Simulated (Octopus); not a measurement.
**FK (SMILES [F][K]) at SVWN5 (scalar, in the pseudopotentials, sg15 potentials, pseudopotentials sg15, grid spacing 0.15 angstrom)**

Aim: the energy change on altering one bond length of FK at SVWN5 (scalar, in the pseudopotentials, sg15 potentials, pseudopotentials sg15, grid spacing 0.15 angstrom), from 2 runs. 

Program for the calculation: Octopus 16.4.

### 1 The molecule

The species is FK (2 atoms), typed as a singlet with charge 0. SMILES: `[F][K]`. The coordinates come from a PBE0-D4/def2-TZVP relaxation.

Bond lengths: F1–K2 2.188 Å.

### 2 Energy and forces at SVWN5 (scalar, in the pseudopotentials, sg15 potentials, pseudopotentials sg15, grid spacing 0.15 angstrom)

Contents of geometry.xyz:

```xyz
2

F      0.931350    -0.332300     0.468350
K     -0.931350     0.332300    -0.468350
```

The run is started by

```sh
OMP_NUM_THREADS=1 octopus > gs.log
```

The log of the run:

```text
Version                : 16.4
************************** Calculation Mode **************************
Input: [CalculationMode = gs]
Input: [SpinComponents = unpolarized]
******************************* Space ********************************
Octopus will run in 3 dimension(s).
Octopus will treat the system as periodic in 0 dimension(s).
Input: [AllElectronType = no]
Input: [PseudopotentialSet = sg15]
Reading Coordinates from geometry.xyz
****************************** Species *******************************
  Species 'F'
    type             : pseudopotential
    file format      : UPF2
    valence charge   : 7.0
    atomic number    :   9
    form on file     : kleinman-bylander
    lmax             : 1
    llocal           : -1
    projectors per l : 2
    total projectors : 4
    application form : kleinman-bylander
    orbitals         :  0
    bound orbitals   :  0
  Species 'K'
    type             : pseudopotential
    file format      : UPF2
    valence charge   : 9.0
    atomic number    :  19
    form on file     : kleinman-bylander
    lmax             : 2
    llocal           : -1
    projectors per l : 2
    total projectors : 6
    application form : kleinman-bylander
    orbitals         :  0
    bound orbitals   :  0
***************************** Symmetries *****************************
Symmetry elements : (Cinf) (sigma)
Symmetry group    : Cinfv
[... 20 lines left out ...]
** Warning:
[... 46 lines left out ...]
** Warning:
[... 13 lines left out ...]
** Warning:
[... 11 lines left out ...]
Converged eigenvectors: 0
#  State  Eigenvalue [eV]  Occupation    Error
[... 9 lines left out ...]
Converged eigenvectors: 0
#  State  Eigenvalue [eV]  Occupation    Error
[... 66 lines left out ...]
 ediff =        3.34E-04 abs_dens =  1.09E-04 rel_dens =  6.82E-06
*********************** SCF CYCLE ITER #   23 ************************
 etot  = -1.41895038E+03 abs_ev   =  4.99E-03 rel_ev   =  1.97E-05
 ediff =        7.78E-05 abs_dens =  1.86E-04 rel_dens =  1.16E-05
*********************** SCF CYCLE ITER #   24 ************************
 etot  = -1.41894630E+03 abs_ev   =  3.78E-03 rel_ev   =  1.49E-05
 ediff =        1.50E-04 abs_dens =  3.94E-05 rel_dens =  2.46E-06
*********************** SCF CYCLE ITER #   25 ************************
 etot  = -1.41893834E+03 abs_ev   =  2.72E-03 rel_ev   =  1.07E-05
 ediff =        2.92E-04 abs_dens =  1.16E-04 rel_dens =  7.23E-06
*********************** SCF CYCLE ITER #   26 ************************
 etot  = -1.41894015E+03 abs_ev   =  8.90E-04 rel_ev   =  3.50E-06
 ediff =        6.67E-05 abs_dens =  3.10E-05 rel_dens =  1.94E-06
*********************** SCF CYCLE ITER #   27 ************************
 etot  = -1.41894105E+03 abs_ev   =  2.82E-04 rel_ev   =  1.11E-06
 ediff =        3.29E-05 abs_dens =  1.44E-05 rel_dens =  8.99E-07
Converged eigenvectors: 0
#  State  Eigenvalue [eV]  Occupation    Error
      1      -34.455821    2.000000   ( 7.6E-07)
      2      -23.553909    2.000000   ( 9.3E-07)
      3      -18.022266    2.000000   ( 1.1E-06)
[... 4 lines of this table left out ...]
      8       -5.079081    2.000000   ( 8.1E-07)
                                                                     ^
*********************** SCF CYCLE ITER #   28 ************************
 etot  = -1.41894162E+03 abs_ev   =  2.49E-04 rel_ev   =  9.82E-07
 ediff =        2.09E-05 abs_dens =  5.84E-06 rel_dens =  3.65E-07
Converged eigenvectors: 1
#  State  Eigenvalue [eV]  Occupation    Error
      1      -34.455834    2.000000   ( 2.8E-08)
      2      -23.553928    2.000000   ( 7.7E-07)
      3      -18.022279    2.000000   ( 4.9E-07)
[... 4 lines of this table left out ...]
      8       -5.079098    2.000000   ( 4.6E-07)
                                                                     ^
Info: SCF converged in   28 iterations
** Warning:
**   Some of the states are not fully converged!
Info: Number of matrix-vector products:       2380
Octopus emitted 4 warnings.
```

Wall time 34 s (1 thread of Arm Neoverse V1, shared host); peak memory 0.17 GiB.

### 3 The distorted shape

Contents of geometry.xyz:

```xyz
2

F      1.676439    -0.598143     0.843034
K     -1.676439     0.598143    -0.843035
```

The run is started by

```sh
OMP_NUM_THREADS=1 octopus > gs.log
```

The log of the run:

```text
Version                : 16.4
************************** Calculation Mode **************************
Input: [CalculationMode = gs]
Input: [SpinComponents = unpolarized]
******************************* Space ********************************
Octopus will run in 3 dimension(s).
Octopus will treat the system as periodic in 0 dimension(s).
Input: [AllElectronType = no]
Input: [PseudopotentialSet = sg15]
Reading Coordinates from geometry.xyz
****************************** Species *******************************
  Species 'F'
    type             : pseudopotential
    file format      : UPF2
    valence charge   : 7.0
    atomic number    :   9
    form on file     : kleinman-bylander
    lmax             : 1
    llocal           : -1
    projectors per l : 2
    total projectors : 4
    application form : kleinman-bylander
    orbitals         :  0
    bound orbitals   :  0
  Species 'K'
    type             : pseudopotential
    file format      : UPF2
    valence charge   : 9.0
    atomic number    :  19
    form on file     : kleinman-bylander
    lmax             : 2
    llocal           : -1
    projectors per l : 2
    total projectors : 6
    application form : kleinman-bylander
    orbitals         :  0
    bound orbitals   :  0
***************************** Symmetries *****************************
Symmetry elements : (Cinf) (sigma)
Symmetry group    : Cinfv
[... 20 lines left out ...]
** Warning:
[... 46 lines left out ...]
** Warning:
[... 13 lines left out ...]
** Warning:
[... 11 lines left out ...]
Converged eigenvectors: 0
#  State  Eigenvalue [eV]  Occupation    Error
[... 9 lines left out ...]
Converged eigenvectors: 0
#  State  Eigenvalue [eV]  Occupation    Error
[... 55 lines left out ...]
 ediff =        9.12E-04 abs_dens =  3.09E-04 rel_dens =  1.93E-05
*********************** SCF CYCLE ITER #   45 ************************
 etot  = -1.41653235E+03 abs_ev   =  3.51E-04 rel_ev   =  1.34E-06
 ediff =        2.23E-04 abs_dens =  1.12E-04 rel_dens =  6.99E-06
*********************** SCF CYCLE ITER #   46 ************************
 etot  = -1.41652805E+03 abs_ev   =  1.41E-03 rel_ev   =  5.37E-06
 ediff =        1.58E-04 abs_dens =  5.10E-05 rel_dens =  3.19E-06
*********************** SCF CYCLE ITER #   47 ************************
 etot  = -1.41652605E+03 abs_ev   =  1.66E-04 rel_ev   =  6.33E-07
 ediff =        7.38E-05 abs_dens =  3.50E-05 rel_dens =  2.19E-06
*********************** SCF CYCLE ITER #   48 ************************
 etot  = -1.41652476E+03 abs_ev   =  2.29E-05 rel_ev   =  8.76E-08
 ediff =        4.73E-05 abs_dens =  3.82E-05 rel_dens =  2.39E-06
*********************** SCF CYCLE ITER #   49 ************************
 etot  = -1.41652414E+03 abs_ev   =  1.25E-04 rel_ev   =  4.79E-07
 ediff =        2.28E-05 abs_dens =  8.37E-06 rel_dens =  5.23E-07
Converged eigenvectors: 1
#  State  Eigenvalue [eV]  Occupation    Error
      1      -37.232485    2.000000   ( 8.5E-08)
      2      -21.635477    2.000000   ( 1.9E-07)
      3      -20.691053    2.000000   ( 5.2E-08)
[... 4 lines of this table left out ...]
      8       -3.214457    2.000000   ( 5.8E-07)
                                                                     ^
*********************** SCF CYCLE ITER #   50 ************************
 etot  = -1.41652487E+03 abs_ev   =  2.04E-04 rel_ev   =  7.80E-07
 ediff =        2.69E-05 abs_dens =  9.61E-06 rel_dens =  6.01E-07
Converged eigenvectors: 1
#  State  Eigenvalue [eV]  Occupation    Error
      1      -37.232471    2.000000   ( 7.9E-08)
      2      -21.635520    2.000000   ( 1.5E-07)
      3      -20.691039    2.000000   ( 4.6E-08)
[... 4 lines of this table left out ...]
      8       -3.214495    2.000000   ( 5.1E-07)
                                                                     ^
Info: SCF converged in   50 iterations
** Warning:
**   Some of the states are not fully converged!
Info: Number of matrix-vector products:       4426
Octopus emitted 4 warnings.
```

It took 69 s on 1 thread of Arm Neoverse V1, shared host; peak memory 0.2 GiB.

### 4 What came out

Level: SVWN5 (scalar, in the pseudopotentials, sg15 potentials, pseudopotentials sg15, grid spacing 0.15 angstrom).

```
                                                         quantity         value
                                        first shape: total energy  -52.14513 Eh
                                       first shape: dipole moment        8.13 D
                                         first shape: HOMO energy      -5.08 eV
                                    distorted shape: total energy  -52.05641 Eh
                                   distorted shape: dipole moment       15.68 D
                                     distorted shape: HOMO energy      -3.21 eV
                        distorted shape: largest force on an atom    0.951 eV/Å
energy change with the F1–K2 bond stretched from 2.188 to 3.939 Å      2.414 eV
```

**Reading.** With the F1–K2 bond stretched from 2.188 to 3.939 Å the energy rises by 2.41 eV (56 kcal/mol). The first shape isn't relaxed at this level, so the change isn't measured from a minimum. 
